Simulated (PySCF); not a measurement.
# C₉H₇NS: NMR shifts in solvents

Aim: compute the NMR shifts of C₉H₇NS (`c1ccc(-c2cccs2)nc1`), and see what a dielectric continuum does where one was used.

Programs: PySCF 2.14.0, with density-fitted response routines of our own. Each step states its level of theory. These are calculated values for one molecule, in the gas phase or a continuum, unless marked as measured. Atoms are numbered from 0 throughout.

### Step 1. The starting structure

18 atoms, charge 0, multiplicity 1; geometry from: GFN2-xTB. The atoms were then displaced at random by about 0.01 Å, so the start is not that level's minimum.

Bonds of the start (Å): C0–C1 1.37, C1–C2 1.37, C2–C3 1.43, C3–C4 1.41, C4–C5 1.36, C5–C6 1.42, C6–C7 1.36, C7–S8 1.74, C3–N9 1.34, N9–C10 1.32, C10–C0 1.36, S8–C4 1.77, C0–H11 1.09, C1–H12 1.09, C2–H13 1.10, C5–H14 1.07, C6–H15 1.06, C7–H16 1.06, C10–H17 1.08.

### Step 2. Optimising the geometry at PBE0-D3(BJ)/def2-SVP

Job settings and geometry (Å):

```
{"job": {"xc": "PBE0", "basis": "def2-SVP", "d3": "d3bj", "grid": 1, "shake": 0.01, "kind": "geom"}, "charge": 0, "multiplicity": 1}
C     -3.094380     0.119990    -0.384270
C     -2.632030     0.279470     0.900510
C     -1.282250     0.222920     1.102530
C     -0.386820     0.030660     0.008470
C      1.015060    -0.050760     0.137940
C      1.927640    -0.226340    -0.856560
C      3.270010    -0.257480    -0.393490
C      3.365760    -0.081920     0.947210
S      1.809980     0.110140     1.706650
N     -0.898680    -0.106630    -1.218390
C     -2.207730    -0.049580    -1.403960
H     -4.167100     0.186020    -0.587340
H     -3.329520     0.445670     1.723570
H     -0.860240     0.331220     2.108040
H      1.630960    -0.355540    -1.879760
H      4.113190    -0.378130    -1.026050
H      4.231810    -0.052630     1.562650
H     -2.533190    -0.155120    -2.433480
```

The run is started by

```sh
OMP_NUM_THREADS=1 python probes_run.py task.json out
```

One launch serves the whole session: the jobs run in the order shown.

Output:

```text
step   0  E = -799.09799959  max force = 0.059546
step   1  E = -799.10552123  max force = 0.013089
step   2  E = -799.10557615  max force = 0.005973
step   3  E = -799.10574740  max force = 0.002722
step   4  E = -799.10577366  max force = 0.000862
step   5  E = -799.10576614  max force = 0.001101
step   6  E = -799.10577816  max force = 0.000450
step   7  E = -799.10577992  max force = 0.000108
optimisation converged
```

Wall time 2.4 min (1 thread of AMD EPYC 7B13, shared host); peak memory 0.87 GiB.

Along the way:

```csv
step,energy from step 0 (eV),largest force component (eV/Å)
0,0.0000,3.0620
1,-0.2047,0.6731
2,-0.2062,0.3071
3,-0.2108,0.1400
4,-0.2115,0.0443
5,-0.2113,0.0566
6,-0.2117,0.0231
7,-0.2117,0.0056
```

Distances of close pairs at the start and the end, largest changes first:

```csv
bond,before (Å),after (Å),change (Å)
C3–C4,1.410,1.464,+0.054
C4–S8,1.766,1.732,-0.034
C0–C10,1.362,1.395,+0.034
C6–H15,1.061,1.091,+0.030
C7–S8,1.742,1.715,-0.027
C7–H16,1.063,1.089,+0.026
C1–C2,1.366,1.389,+0.023
C2–C3,1.427,1.405,-0.022
```

The end geometry stands in the next job.

```csv
at the end point,value
point group (found at 0.08 Å tolerance),Cs
"rotational constants (GHz, main isotopes)","2.827, 0.623, 0.510"
dipole moment (D),1.21
```

### Step 3. Shielding tensors: PBE0/pcSseg-1 in acetone

Job settings and geometry (Å):

```
{"job": {"kind": "nmr", "xc": "PBE0", "basis": "pcSseg-1", "solvent": "acetone", "pop": true}, "charge": 0, "multiplicity": 1}
C     -3.237186     0.184323    -0.538349
C     -2.745348     0.319137     0.757804
C     -1.372833     0.269905     0.965413
C     -0.523818     0.085551    -0.138262
C      0.932302     0.023751     0.000877
C      1.846264    -0.151986    -1.014629
C      3.187430    -0.166140    -0.555032
C      3.278988    -0.000065     0.803863
S      1.734588     0.173115     1.528500
N     -1.002015    -0.043331    -1.382389
C     -2.313525     0.005246    -1.568965
H     -4.307523     0.216513    -0.750137
H     -3.424689     0.461879     1.601671
H     -0.958520     0.373156     1.970996
H      1.524201    -0.264622    -2.049470
H      4.056490    -0.293937    -1.201678
H      4.175829     0.029522     1.421252
H     -2.659229    -0.105123    -2.603667
```

With the program's defaults for keys left out, this is: GIAO PBE0/pcSseg-1 NMR shielding, non-relativistic, IEF-PCM acetone.

Output:

```text
coarse grid: 16800 points
cycle   1  E = -799.3272960890  dE =  2.112e+00  |g| = 3.895e-01  |ddm| = 4.586e+00
cycle   2  E = -799.3126011914  dE =  1.469e-02  |g| = 4.753e-01  |ddm| = 1.065e+00
cycle   3  E = -799.3668708062  dE = -5.427e-02  |g| = 7.898e-02  |ddm| = 5.387e-01
cycle   4  E = -799.3681567766  dE = -1.286e-03  |g| = 3.710e-02  |ddm| = 1.112e-01
cycle   5  E = -799.3684928070  dE = -3.360e-04  |g| = 1.143e-02  |ddm| = 4.936e-02
cycle   6  E = -799.3685231608  dE = -3.035e-05  |g| = 3.601e-03  |ddm| = 1.335e-02
cycle   7  E = -799.3685261930  dE = -3.032e-06  |g| = 1.055e-03  |ddm| = 4.277e-03
final grid: 161216 points
cycle   8  E = -799.4343898942  dE = -3.588e-05  |g| = 9.305e-03  |ddm| = 5.677e-02
cycle   9  E = -799.4343779606  dE =  1.193e-05  |g| = 1.154e-02  |ddm| = 2.231e-02
cycle  10  E = -799.4344122043  dE = -3.424e-05  |g| = 1.341e-03  |ddm| = 1.300e-02
cycle  11  E = -799.4344126838  dE = -4.795e-07  |g| = 3.424e-04  |ddm| = 1.761e-03
cycle  12  E = -799.4344127100  dE = -2.625e-08  |g| = 1.319e-04  |ddm| = 4.431e-04
cycle  13  E = -799.4344127141  dE = -4.036e-09  |g| = 3.674e-05  |ddm| = 1.499e-04
cycle  14  E = -799.4344127144  dE = -3.088e-10  |g| = 1.368e-05  |ddm| = 5.016e-05
converged SCF energy = -799.4344127144

GIAO shielding tensors (ppm)
atom      isotropic    diamagn.    paramagn.     s11        s22        s33       span
  0 C       56.220     258.128    -201.909    -55.301     47.594    176.366    231.666
  1 C       39.799     250.971    -211.172    -75.577     15.900    179.074    254.651
  2 C       59.952     256.274    -196.322    -42.425     53.782    168.498    210.923
  3 C       29.030     248.361    -219.331    -69.853     13.968    142.977    212.830
  4 C       33.338     262.741    -229.403    -34.769     26.064    108.718    143.487
  5 C       51.978     247.212    -195.234    -26.199     28.606    153.529    179.728
  6 C       50.651     254.862    -204.212    -31.341     34.959    148.333    179.675
  7 C       48.406     264.599    -216.193    -43.584     48.852    139.951    183.535
  8 S      289.845    1057.549    -767.704    164.222    290.696    414.616    250.394
  9 N      -63.551     331.762    -395.313   -340.414   -138.881    288.643    629.056
 10 C       28.855     248.777    -219.922    -80.398     23.065    143.898    224.296
 11 H       23.850      28.307      -4.457     21.274     23.817     26.459      5.185
 12 H       23.168      28.762      -5.594     19.839     23.264     26.403      6.564
 13 H       23.374      32.170      -8.796     17.828     22.158     30.137     12.309
 14 H       22.769      31.685      -8.916     18.023     24.036     26.248      8.224
 15 H       23.826      28.724      -4.898     20.536     24.049     26.893      6.357
 16 H       23.709      29.712      -6.002     20.477     24.053     26.597      6.120
 17 H       22.471      28.446      -5.975     18.121     23.303     25.988      7.868
```

It took 51 s on 1 thread of AMD EPYC 7B13, shared host; peak memory 1.2 GiB.

Shifts follow as δ = σ(reference) − σ, with reference shieldings (ppm) from runs at the same level and on the same kind of geometry: 1H TMS 31.24, 13C TMS 185.4, 15N NH3 268.4, 33S CS2 495. The references are single molecules in the same continuum, so shifts against H2O, NH3, PH3, H3PO4 or CFCl3 are not on the usual liquid scales and can be off by tens of ppm.

```csv
atoms,environment,σ (ppm),δ (ppm)
C10,aromatic CH next to a ring nitrogen,28.9,156.6
C3,substituted aromatic carbon next to a ring nitrogen,29.0,156.4
C4,substituted aromatic carbon next to the ring sulfur,33.3,152.1
C1,aromatic CH,39.8,145.6
C7,aromatic CH next to the ring sulfur,48.4,137.0
C6,aromatic CH,50.7,134.8
C5,aromatic CH,52.0,133.5
C0,aromatic CH,56.2,129.2
C2,aromatic CH,60.0,125.5
H17,hydrogen on an aromatic CH next to a ring nitrogen,22.47,8.77
H14,hydrogen on an aromatic CH,22.77,8.47
H12,hydrogen on an aromatic CH,23.17,8.07
H13,hydrogen on an aromatic CH,23.37,7.87
H16,hydrogen on an aromatic CH next to the ring sulfur,23.71,7.53
H15,hydrogen on an aromatic CH,23.83,7.41
H11,hydrogen on an aromatic CH,23.85,7.39
S8,aromatic ring sulfur,290,205
N9,pyridine-type ring nitrogen,-63.6,332.0
```

Charges from the same density, by scheme (e):

```csv
atoms,Mulliken,IAO,Hirshfeld,ESP fit
C0,-0.19,-0.19,-0.05,-0.52
C1,-0.01,-0.12,-0.03,0.18
C2,-0.11,-0.19,-0.06,-0.61
C3,0.26,0.12,0.04,0.94
C4,-0.45,-0.18,-0.05,-0.52
C5,0.02,-0.17,-0.08,0.17
C6,-0.04,-0.19,-0.07,-0.39
C7,-0.28,-0.32,-0.08,-0.12
S8,0.29,0.33,0.11,0.05
N9,-0.50,-0.32,-0.17,-0.76
C10,0.14,-0.01,0.01,0.37
```

Mayer bond orders: C0–C1 1.41, C1–C2 1.46, C2–C3 1.29, C3–C4 1.02, C4–C5 1.52, C5–C6 1.28, C6–C7 1.55, C7–S8 1.17, C3–N9 1.50, N9–C10 1.49, C10–C0 1.39, S8–C4 1.15.

Ring of atoms C0, C1, C2, C3, N9, C10: NICS(0) -5.7, NICS(1) -9.8, NICS(1)zz -23.6 ppm (means of both faces).

Ring of atoms C4, C5, C6, C7, S8: NICS(0) -10.6, NICS(1) -10.1, NICS(1)zz -22.8 ppm (means of both faces).

### Step 4. Shielding tensors: PBE0/pcSseg-1 in chloroform

Same as in step 3 but for these lines:

```diff
@@ -1,2 +1,2 @@
-{"job": {"kind": "nmr", "xc": "PBE0", "basis": "pcSseg-1", "solvent": "acetone", "pop": true}, "charge": 0, "multiplicity": 1}
+{"job": {"kind": "nmr", "xc": "PBE0", "basis": "pcSseg-1", "solvent": "chloroform", "pop": false}, "charge": 0, "multiplicity": 1}
 C     -3.237186     0.184323    -0.538349
```

Level: GIAO PBE0/pcSseg-1 NMR shielding, non-relativistic, IEF-PCM chloroform.

Output:

```text
coarse grid: 16800 points
cycle   1  E = -799.3239090816  dE =  2.115e+00  |g| = 3.935e-01  |ddm| = 4.586e+00
cycle   2  E = -799.3064724292  dE =  1.744e-02  |g| = 4.889e-01  |ddm| = 1.102e+00
cycle   3  E = -799.3641427192  dE = -5.767e-02  |g| = 8.417e-02  |ddm| = 5.774e-01
cycle   4  E = -799.3656375422  dE = -1.495e-03  |g| = 3.859e-02  |ddm| = 1.208e-01
cycle   5  E = -799.3660015226  dE = -3.640e-04  |g| = 1.184e-02  |ddm| = 5.229e-02
cycle   6  E = -799.3660339035  dE = -3.238e-05  |g| = 3.981e-03  |ddm| = 1.419e-02
cycle   7  E = -799.3660376187  dE = -3.715e-06  |g| = 1.183e-03  |ddm| = 4.716e-03
final grid: 161216 points
cycle   8  E = -799.4319225097  dE = -3.542e-05  |g| = 9.384e-03  |ddm| = 5.665e-02
cycle   9  E = -799.4319083596  dE =  1.415e-05  |g| = 1.193e-02  |ddm| = 2.280e-02
cycle  10  E = -799.4319449719  dE = -3.661e-05  |g| = 1.534e-03  |ddm| = 1.369e-02
cycle  11  E = -799.4319456098  dE = -6.378e-07  |g| = 3.732e-04  |ddm| = 2.038e-03
cycle  12  E = -799.4319456411  dE = -3.136e-08  |g| = 1.403e-04  |ddm| = 4.894e-04
cycle  13  E = -799.4319456457  dE = -4.562e-09  |g| = 4.083e-05  |ddm| = 1.657e-04
cycle  14  E = -799.4319456461  dE = -3.754e-10  |g| = 1.618e-05  |ddm| = 5.605e-05
converged SCF energy = -799.4319456461

GIAO shielding tensors (ppm)
atom      isotropic    diamagn.    paramagn.     s11        s22        s33       span
  0 C       56.891     258.282    -201.391    -54.380     49.240    175.814    230.194
  1 C       40.585     251.107    -210.522    -74.714     17.993    178.477    253.191
  2 C       60.416     256.413    -195.997    -41.840     54.979    168.110    209.950
  3 C       28.684     248.235    -219.551    -70.155     13.385    142.820    212.975
  4 C       33.298     262.629    -229.331    -34.787     26.092    108.587    143.374
  5 C       51.553     247.004    -195.451    -26.619     27.793    153.484    180.103
  6 C       50.801     254.948    -204.147    -31.247     35.536    148.116    179.363
  7 C       49.195     264.608    -215.412    -42.737     50.497    139.825    182.563
  8 S      291.022    1057.648    -766.626    164.417    292.786    415.862    251.445
  9 N      -67.300     331.429    -398.729   -349.835   -140.691    288.628    638.463
 10 C       28.958     248.589    -219.630    -80.435     23.768    143.542    223.977
 11 H       23.967      28.390      -4.423     21.416     23.906     26.580      5.164
 12 H       23.286      28.856      -5.570     19.972     23.370     26.516      6.544
 13 H       23.473      32.309      -8.837     17.938     22.217     30.263     12.325
 14 H       22.755      31.669      -8.914     17.996     24.040     26.228      8.232
 15 H       23.897      28.750      -4.854     20.644     24.090     26.957      6.313
 16 H       23.830      29.776      -5.946     20.626     24.171     26.694      6.068
 17 H       22.496      28.524      -6.028     18.179     23.264     26.045      7.866
```

Run time: 42 s. Hardware: 1 thread of AMD EPYC 7B13, shared host; peak memory 1.2 GiB.

In short: δ C3 156.5, C10 156.2, C4 151.9, C1 144.6, H17 8.75, H14 8.49 ppm.

[end of part 1 of 2]
